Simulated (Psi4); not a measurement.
**wB97X-V/6-31G(d) (spherical functions) run of AlSiNH6O (SMILES O[SiH2][NH][AlH2])**

What is the energy change on altering one bond length of AlSiNH6O at wB97X-V/6-31G* (spherical functions)? 

The calculation is run with Psi4 1.11.

1 further run of the same task is left out (set aside as unsound or not needed).

### Step 1. Starting point

The species is AlSiNH6O (10 atoms), meant as a singlet with charge 0. As SMILES, `O[SiH2][NH][AlH2]`. The shape is that of a PBE0-D4/def2-TZVP optimisation. This is one conformer, not always the lowest.

Bond lengths: O1–Si2 1.650 Å, Si2–N3 1.711 Å, N3–Al4 1.785 Å, O1–H5 0.958 Å, Si2–H6 1.486 Å, Si2–H7 1.491 Å, N3–H8 1.013 Å, Al4–H9 1.580 Å, Al4–H10 1.583 Å. Some angles: O1–Si2–N3 109.6°, Si2–N3–Al4 128.8°, O1–Si2–H6 111.3°, O1–Si2–H7 107.7°, N3–Si2–H6 106.5°, N3–Si2–H7 112.1°, Si2–O1–H5 117.1°, Si2–N3–H8 114.7°, Al4–N3–H8 116.5°, N3–Al4–H9 118.3°.

### Step 2. The energy at wB97X-V/6-31G(d) (spherical functions)

alh6nosi_ase.py

```python
import numpy as np
from ase.calculators.psi4 import Psi4
from ase import Atoms

a = Atoms(['O', 'Si', 'N', 'Al', 'H', 'H', 'H', 'H', 'H', 'H'], positions=[
    [-1.817400, -0.693800, -1.056500],
    [-0.576600, 0.373900, -0.851600],
    [0.693300, -0.382300, 0.009600],
    [1.233300, -0.094800, 1.686300],
    [-2.399800, -0.547900, -1.803100],
    [-1.000200, 1.543800, -0.039500],
    [-0.142800, 0.831300, -2.203200],
    [1.159400, -1.127800, -0.493000],
    [0.508400, 1.030600, 2.525200],
    [2.425400, -0.984200, 2.228700],
])
calc = Psi4(atoms=a, method='wb97x-v', basis='6-31G*', memory='2200MB', num_threads=1, charge=0, multiplicity=1, label='alh6nosi')
calc.psi4.set_options({'puream': True, 'e_convergence': 1e-09, 'd_convergence': 1e-08, 'scf_type': 'pk', 'dft_radial_points': 99, 'dft_spherical_points': 590})
a.calc = calc

print(f'energy: {a.get_potential_energy():.6f} eV')
```

Run with:

```
$ python alh6nosi_ase.py
```

alh6nosi.dat:

```text
[...]
  Running in c1 symmetry.
[...]
  Nuclear repulsion =  207.762866418243391
[...]
  Multiplicity = 1
[...]
  Nalpha       = 24
  Nbeta        = 24
[...]
    Number of basis functions: 76
[...]
   @RKS iter   1:  -665.13848395262687   -7.40058e-01   1.05984e-02 ADIIS/DIIS
[...]
   @RKS iter  11:  -665.41429255153332   -7.38964e-12   5.91340e-09 DIIS
[...]
    Orbital Energies [Eh]
    ---------------------
    Doubly Occupied:
       1A    -66.154104     2A    -56.054525     3A    -19.219656
       4A    -14.393586     5A     -5.401727     6A     -4.240339
       7A     -3.752563     8A     -3.751569     9A     -3.750686
      10A     -2.788859    11A     -2.781799    12A     -2.780785
      13A     -1.124325    14A     -0.953584    15A     -0.671567
      16A     -0.592228    17A     -0.565328    18A     -0.518193
      19A     -0.474997    20A     -0.453824    21A     -0.428043
      22A     -0.403566    23A     -0.397471    24A     -0.375118
[...]
  @RKS Final Energy:  -665.41429255153332
   => Energetics <=
    Nuclear Repulsion Energy =            207.7628664182433909
    One-Electron Energy =               -1334.0370692458013764
    Two-Electron Energy =                 502.5407717187812295
    DFT Exchange-Correlation Energy =     -41.8769151304469887
    Empirical Dispersion Energy =           0.0000000000000000
    VV10 Nonlocal Energy =                  0.1960536876903011
    Total Energy =                       -665.4142925515333218
[...]
 Multipole Moments:
 ------------------------------------------------------------------------------------
     Multipole            Electronic (a.u.)      Nuclear  (a.u.)        Total (a.u.)
 ------------------------------------------------------------------------------------
 L = 1.  Multiply by 2.5417464519 to convert [e a0] to [Debye]
 Dipole X            :          0.5817405           -0.5649356            0.0168049
 Dipole Y            :         -1.2514723            1.1974702           -0.0540021
 Dipole Z            :          1.0658690           -1.6518771           -0.5860080
 Magnitude           :                                                    0.5887309
[...]
```

On the terminal:

```text
energy: -18106.845181 eV
```

Wall time 4.6 min (1 thread of Intel Xeon Platinum 8259CL at 2.50GHz (Skylake/Cascade Lake), shared host); peak memory 1.4 GiB.

### Step 3. The distorted shape

input.inp

```
memory 2200 mb

molecule {
  O     -1.957252    -0.470114    -0.905696
  Si    -0.716452     0.597586    -0.700796
  N      0.553448    -0.158614     0.160404
  Al     1.093448     0.128886     1.837104
  H     -2.539652    -0.324214    -1.652296
  H     -1.140052     1.767486     0.111304
  H     -0.282652     1.054986    -2.052396
  H      1.159400    -1.127800    -0.493000
  H      0.368548     1.254286     2.676004
  H      2.285548    -0.760514     2.379504
  symmetry c1
  no_reorient
  no_com
}

set puream true
set e_convergence 1e-09
set d_convergence 1e-08
set scf_type pk
set dft_radial_points 99
set dft_spherical_points 590

energy("wb97x-v/6-31G*")
print_variables()
```

Run with:

```
$ psi4 input.inp input.out -n 1
```

input.out:

```text
[...]
  Running in c1 symmetry.
[...]
  Nuclear repulsion =  206.269179617026509
[...]
  Multiplicity = 1
[...]
  Nalpha       = 24
  Nbeta        = 24
[...]
    Number of basis functions: 76
[...]
   @RKS iter   1:  -665.07829976217135   -8.46360e-01   1.06909e-02 DIIS/ADIIS
[...]
   @RKS iter  12:  -665.37295727984383   -2.95586e-12   2.96665e-09 DIIS
[...]
    Orbital Energies [Eh]
    ---------------------
    Doubly Occupied:
       1A    -66.154195     2A    -56.054389     3A    -19.218694
       4A    -14.417214     5A     -5.401673     6A     -4.239968
       7A     -3.752503     8A     -3.751556     9A     -3.750623
      10A     -2.788454    11A     -2.781532    12A     -2.780377
      13A     -1.123343    14A     -0.921416    15A     -0.663466
      16A     -0.579947    17A     -0.546058    18A     -0.511120
      19A     -0.470419    20A     -0.451288    21A     -0.425715
      22A     -0.401286    23A     -0.396446    24A     -0.372264
[...]
  @RKS Final Energy:  -665.37295727984383
   => Energetics <=
    Nuclear Repulsion Energy =            206.2691796170265093
    One-Electron Energy =               -1331.1658166460881603
    Two-Electron Energy =                 501.1267287636492256
    DFT Exchange-Correlation Energy =     -41.7988457204541746
    Empirical Dispersion Energy =           0.0000000000000000
    VV10 Nonlocal Energy =                  0.1957967060227405
    Total Energy =                       -665.3729572798438312
[...]
 Multipole Moments:
 ------------------------------------------------------------------------------------
     Multipole            Electronic (a.u.)      Nuclear  (a.u.)        Total (a.u.)
 ------------------------------------------------------------------------------------
 L = 1.  Multiply by 2.5417464519 to convert [e a0] to [Debye]
 Dipole X            :         14.6669032          -14.6420591            0.0248441
 Dipole Y            :        -13.3669530           13.2937357           -0.0732173
 Dipole Z            :        -17.4598039           16.8517990           -0.6080049
 Magnitude           :                                                    0.6129012
[...]
```

It took 5.4 min on 1 thread of Intel Xeon Platinum 8259CL at 2.50GHz (Skylake/Cascade Lake), shared host; peak memory 1.3 GiB.

### Step 4. Summary of results

Level: wB97X-V/6-31G* (spherical functions).

| quantity | value |
| --- | --- |
| first shape: total energy | -665.41429 Eh |
| first shape: dipole moment | 1.50 D |
| first shape: HOMO energy | -10.21 eV |
| first shape: LUMO energy | 1.12 eV |
| first shape: HOMO–LUMO gap | 11.32 eV |
| distorted shape: total energy | -665.37296 Eh |
| distorted shape: dipole moment | 1.56 D |
| distorted shape: HOMO energy | -10.13 eV |
| distorted shape: LUMO energy | 1.15 eV |
| distorted shape: HOMO–LUMO gap | 11.28 eV |
| energy change with the N3–H8 bond stretched from 1.013 to 1.317 Å | 1.125 eV |

**Reading.** With the N3–H8 bond stretched from 1.013 to 1.317 Å the energy rises by 1.12 eV (109 kJ/mol). The first shape isn't relaxed at this level, so the change isn't measured from a minimum.
